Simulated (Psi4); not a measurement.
**CBrClF2 (SMILES FC(F)(Cl)Br): BHLYP/cc-pVDZ**

What is the vertical singlet–triplet gap of CBrClF2 at BHLYP/cc-pVDZ? 

Program for the calculation: Psi4 1.11.

3 further runs of the same task are left out: 2 that didn't finish, 1 set aside as unsound or not needed.

## Step 1: The system as given

The species is CBrClF2 (5 atoms), meant as a singlet with charge 0. As SMILES, `FC(F)(Cl)Br`. The shape is that of a PBE0-D4/def2-TZVP optimisation.

Bond lengths: F1–C2 1.325 Å, C2–F3 1.325 Å, C2–Cl4 1.755 Å, C2–Br5 1.936 Å. Angles: F1–C2–F3 108.1°, F1–C2–Cl4 109.5°, F1–C2–Br5 109.1°, F3–C2–Cl4 109.5°, F3–C2–Br5 109.1°, Cl4–C2–Br5 111.6°.

## Step 2: Energy and gradient at BHLYP/cc-pVDZ

The input, calc.py:

```python
import psi4

psi4.set_memory('1600 MB')
psi4.set_num_threads(1)
psi4.core.set_output_file('output.dat', False)

mol = psi4.geometry("""
0 1
F     -1.109500     0.024800     0.813100
C     -0.019800    -0.087100     0.067100
F      0.823600    -0.897500     0.690400
Cl    -0.444800    -0.770600    -1.492300
Br     0.800400     1.656800    -0.119700
units angstrom
symmetry c1
no_reorient
no_com
""")

options = {'basis': 'cc-pVDZ', 'puream': True, 'e_convergence': 1e-09, 'd_convergence': 1e-08, 'scf_type': 'pk', 'dft_radial_points': 99, 'dft_spherical_points': 590}
psi4.set_options(options)

result, w = psi4.gradient('BHHLYP', return_wfn=True)
psi4.oeprop(w, 'LOWDIN_CHARGES', 'QUADRUPOLE', 'WIBERG_LOWDIN_INDICES', title='BHHLYP')
print('gradient / Eh bohr^-1')
print(result.np.round(6))
print(f'energy = {w.energy():.10f} Eh')
```

The run is started by

```
$ python calc.py
```

output.dat:

```text
[...]
  Running in c1 symmetry.
[...]
  Nuclear repulsion =  442.820372606115654
[...]
  Multiplicity = 1
[...]
  Nalpha       = 38
  Nbeta        = 38
[...]
    Number of basis functions: 87
[...]
   @RKS iter   1: -3271.80888399053993   -1.38009e+00   8.38307e-03 DIIS/ADIIS
[...]
   @RKS iter  11: -3272.00979896440685   -3.18323e-12   7.28183e-09 DIIS
[...]
    Orbital Energies [Eh]
    ---------------------
    Doubly Occupied:
       1A   -485.659519     2A   -102.842621     3A    -63.579143
       4A    -57.221085     5A    -57.218122     6A    -57.218098
       7A    -25.382151     8A    -25.382135     9A    -10.886250
      10A     -9.922429    11A     -9.181665    12A     -7.573708
      13A     -7.565516    14A     -7.565492    15A     -6.930578
      16A     -6.917855    17A     -6.917802    18A     -2.900080
      19A     -2.895733    20A     -2.895693    21A     -2.884215
      22A     -2.884213    23A     -1.491860    24A     -1.422068
      25A     -1.022371    26A     -0.927704    27A     -0.793315
      28A     -0.700776    29A     -0.664761    30A     -0.657971
      31A     -0.574930    32A     -0.544773    33A     -0.539747
      34A     -0.456134    35A     -0.420753    36A     -0.417872
[...]
  @RKS Final Energy: -3272.00979896440685
   => Energetics <=
    Nuclear Repulsion Energy =            442.8203726061156544
    One-Electron Energy =               -5429.0897788175716414
    Two-Electron Energy =                1788.9044960536136841
    DFT Exchange-Correlation Energy =     -74.6448888065647793
    Empirical Dispersion Energy =           0.0000000000000000
    VV10 Nonlocal Energy =                  0.0000000000000000
    Total Energy =                      -3272.0097989644068548
[...]
  -Total Gradient:
     Atom            X                  Y                   Z
    ------   -----------------  -----------------  -----------------
       1       -0.003934989045     0.000831975101     0.002382726545
       2       -0.000504457679    -0.000268228901    -0.005502512924
       3        0.003357531722    -0.002655153868     0.001922153081
       4        0.001037443328     0.001896263762     0.001994615666
       5        0.000049824355     0.000205943171    -0.000793509680
[...]
 Multipole Moments:
 ------------------------------------------------------------------------------------
     Multipole            Electronic (a.u.)      Nuclear  (a.u.)        Total (a.u.)
 ------------------------------------------------------------------------------------
 L = 1.  Multiply by 2.5417464519 to convert [e a0] to [Debye]
 Dipole X            :        -33.5195637           33.5624809            0.0429172
 Dipole Y            :        -68.8858939           68.9956016            0.1097077
 Dipole Z            :         29.3787255          -29.5260258           -0.1473003
 Magnitude           :                                                    0.1886135
 L = 2.  Multiply by 1.3450342976 to convert [e a0^2] to [Debye ang]
 Quadrupole XX       :       -187.8352033          153.4555208          -34.3796826
 Quadrupole XY       :       -161.0381549          161.9500835            0.9119286
[...]
```

Standard output:

```text
gradient / Eh bohr^-1
[[-3.935e-03  8.320e-04  2.383e-03]
 [-5.040e-04 -2.680e-04 -5.503e-03]
 [ 3.358e-03 -2.655e-03  1.922e-03]
 [ 1.037e-03  1.896e-03  1.995e-03]
 [ 5.000e-05  2.060e-04 -7.940e-04]]
energy = -3272.0097989644 Eh
```

Run time: 2.3 min. Hardware: 1 thread of AMD EPYC 7R43 (Zen 3), shared host; peak memory 1.1 GiB.

## Step 3: The triplet: the energy at UBHLYP/cc-pVDZ

The input, cbrclf2.json:

```json
{
  "schema_name": "qcschema_input",
  "schema_version": 1,
  "molecule": {
    "schema_name": "qcschema_molecule",
    "schema_version": 2,
    "symbols": ["F", "C", "F", "Cl", "Br"],
    "geometry": [-2.09665114, 0.04686521, 1.53653631, -0.03741658, -0.16459515, 0.12680062, 1.55637844, -1.6960292, 1.30466692, -0.84055018, -1.45622295, -2.8200383, 1.51253679, 3.13089824, -0.22620022],
    "molecular_charge": 0,
    "molecular_multiplicity": 3,
    "fix_symmetry": "c1",
    "fix_com": true,
    "fix_orientation": true
  },
  "driver": "energy",
  "model": {
    "method": "bhhlyp",
    "basis": "cc-pVDZ"
  },
  "keywords": {
    "reference": "uks",
    "puream": true,
    "e_convergence": 1e-09,
    "d_convergence": 1e-08,
    "scf_type": "pk",
    "dft_radial_points": 99,
    "dft_spherical_points": 590,
    "maxiter": 200,
    "scf_properties": ["MULLIKEN_CHARGES", "DIPOLE", "WIBERG_LOWDIN_INDICES"]
  }
}
```

The run is started by

```
$ psi4 --qcschema cbrclf2.json -n 1 --memory 1600MB
```

stdout, shortened:

```text
[...]
  Running in c1 symmetry.
[...]
  Nuclear repulsion =  442.820372611977007
[...]
  Multiplicity = 3
[...]
  Nalpha       = 39
  Nbeta        = 37
[...]
    Number of basis functions: 87
[...]
   @UKS iter   1: -3271.61353505937586   -1.18474e+00   7.74837e-03 ADIIS/DIIS
[...]
   @UKS iter  19: -3271.81050893672500   -2.72848e-12   2.68020e-09 DIIS
[...]
   @S^2 Observed:                2.006687747E+00
[...]
  @UKS Final Energy: -3271.81050893672500
   => Energetics <=
    Nuclear Repulsion Energy =            442.8203726119770067
    One-Electron Energy =               -5428.4396217963276285
    Two-Electron Energy =                1788.4849868397816408
    DFT Exchange-Correlation Energy =     -74.6762465921559055
    Empirical Dispersion Energy =           0.0000000000000000
    VV10 Nonlocal Energy =                  0.0000000000000000
    Total Energy =                      -3271.8105089367250002
[...]
 Multipole Moments:
 ------------------------------------------------------------------------------------
     Multipole            Electronic (a.u.)      Nuclear  (a.u.)        Total (a.u.)
 ------------------------------------------------------------------------------------
 L = 1.  Multiply by 2.5417464519 to convert [e a0] to [Debye]
 Dipole X            :        -33.2917906           33.5624808            0.2706903
 Dipole Y            :        -68.4297018           68.9956014            0.5658996
 Dipole Z            :         29.5382959          -29.5260260            0.0122699
 Magnitude           :                                                    0.6274282
[...]
  Mulliken Charges: (a.u.)
   Center  Symbol    Alpha    Beta     Spin     Total
       1     F     4.60018  4.58952  0.01066 -0.18970
       2     C     3.09914  2.63886  0.46028  0.26200
       3     F     4.60020  4.58954  0.01066 -0.18974
       4    CL     8.64129  8.45096  0.19033 -0.09225
       5    BR    18.05920 16.73112  1.32808  0.20968
   Total alpha = 39.00000, Total beta = 37.00000, Total charge = -0.00000
  Wiberg Bond Indices using Orthogonal Lowdin Orbitals:
  Total Bond Index:
[...]
```

The result, in JSON:

```text
{
 "driver": "energy",
 "model": {
  "method": "bhhlyp",
  "basis": "cc-pVDZ"
 },
 "success": true,
 "return_result": -3271.810508936725,
 "properties": {
  "calcinfo_nbasis": 87,
  "calcinfo_nmo": 87,
  "calcinfo_nalpha": 39,
  "calcinfo_nbeta": 37,
  "calcinfo_natom": 5,
  "nuclear_repulsion_energy": 442.820372611977,
  "return_energy": -3271.810508936725,
  "scf_one_electron_energy": -5428.439621796328,
  "scf_two_electron_energy": 1788.4849868397816,
  "scf_xc_energy": -74.6762465921559,
  "scf_dipole_moment": [0.2706902538824991, 0.5658996078314544, 0.012269870451184772],
  "scf_total_energy": -3271.810508936725,
  "scf_iterations": 19
 }
}
```

It took 67 s on 1 thread of AMD EPYC 7R43 (Zen 3), shared host; peak memory 1.1 GiB.

## Step 4: Results

Level: BHLYP/cc-pVDZ.

| quantity | value |
| --- | --- |
| singlet: total energy | -3272.00980 Eh |
| singlet: dipole moment | 0.48 D |
| singlet: HOMO energy | -9.98 eV |
| singlet: LUMO energy | -0.01 eV |
| singlet: HOMO–LUMO gap | 9.97 eV |
| singlet: largest force on an atom | 0.284 eV/Å |
| triplet: total energy | -3271.81051 Eh |
| triplet: dipole moment | 1.59 D |
| triplet: HOMO energy (highest over α and β) | -4.83 eV |
| triplet: ⟨S²⟩ | 2.007 |
| vertical energy of the triplet above the singlet | 5.423 eV |

**Reading.** At this shape the triplet lies 5.42 eV (523 kJ/mol) above the singlet. The largest force (singlet) is 0.28 eV/Å: the shape isn't a stationary point for this species at this level.
